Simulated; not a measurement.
# GeNH2 (quartet): inputs that go wrong at distance Ge1–N2 = 2.721 Å

2 inputs are run for GeNH2 (quartet) as typed; the log has to tell whether the result can be used and what must change.

Computed with an electronic-structure code, Gaussian basis. Level: the settings change from run to run.

## (1) The geometry

The geometry derives from a PBE0/def2-TZVP stationary point (not a proven minimum). One bond is set to the value named and the two fragments are kept rigid. No spin-orbit coupling is included. The filled d shell of Ge counts as core when cores are frozen.

4 atoms, charge 0, spin multiplicity 4.

Atoms are counted from 1 here; the program's logs count them from 0.

Bond lengths: Ge1–H3 1.555 Å, Ge1–H4 1.555 Å. Angles: H3–Ge1–H4 108.1°.

## (2) Attempt 1

File in.yaml:

```yaml
crystal:
  periodic: [false, false, false]
  atoms:
    - {symbol: Ge, position_ang: [-0.041320, 0.000000, 0.418309]}
    - {symbol: N, position_ang: [0.108408, 0.000001, -2.298569]}
    - {symbol: H, position_ang: [0.735672, -1.258240, 0.897585]}
    - {symbol: H, position_ang: [0.735671, 1.258240, 0.897586]}
basis:
  gaussian: {orbitals: cc-pVDZ}
magnetization: {spin_polarized: true, initial_magnetization: 4}
hamiltonian: {xc: hf}
output: {orbitals: {seedname: orbitals}}
```

On the command line:

```
dft run in.yaml --threads 1 --pin off --events-out ev --progress --plain --max-ram 2393MiB
```

What it wrote:

```text
Error: a molecule whose nuclei and cores have a total charge of 41 cannot have a net charge of 0 together with 4 unpaired electrons
```

Run time: 0.03 s. Hardware: 1 thread of Arm Neoverse V1, shared host.

Diagnosis: The run was refused. The number of unpaired electrons doesn't fit the electron count. Cure: make charge and initial_magnetization agree.

## (3) Attempt 2

File in.yaml:

```yaml
crystal:
  periodic: [false, false, false]
  atoms:
    - {symbol: Ge, position_ang: [-0.041320, 0.000000, 0.418309]}
    - {symbol: N, position_ang: [0.108408, 0.000001, -2.298569]}
    - {symbol: H, position_ang: [0.735672, -1.258240, 0.897585]}
    - {symbol: H, position_ang: [0.735671, 1.258240, 0.897586]}
basis:
  gaussian: {orbitals: cc-pVDZ, point_charges: [{charge: 0.50, position_ang: [3.583, 0.733, -0.695]}]}
magnetization: {spin_polarized: false, initial_magnetization: 3}
correlation: {active_space: {window: {electrons: 5, orbitals: 5}, places: [1, 2]}}
scf: {lower_state_search: off}
```

Launched as before.

What it wrote:

```text
Error: invalid value for `correlation.active_space`: name one of window, places and ras
```

Wall time 0.03 s (1 thread of Arm Neoverse V1, shared host).

**Diagnosis.** The run was refused. The active space is defined twice. Cure: keep one definition.

## (4) How the runs ended

```csv
attempt,level,ended,cause,time
1,HF/cc-pVDZ,refused,the number of unpaired electrons doesn't fit the electron count,0.03 s
2,"CASSCF(5,5)/cc-pVDZ",refused,the active space is defined twice,0.03 s
```

2 refused.
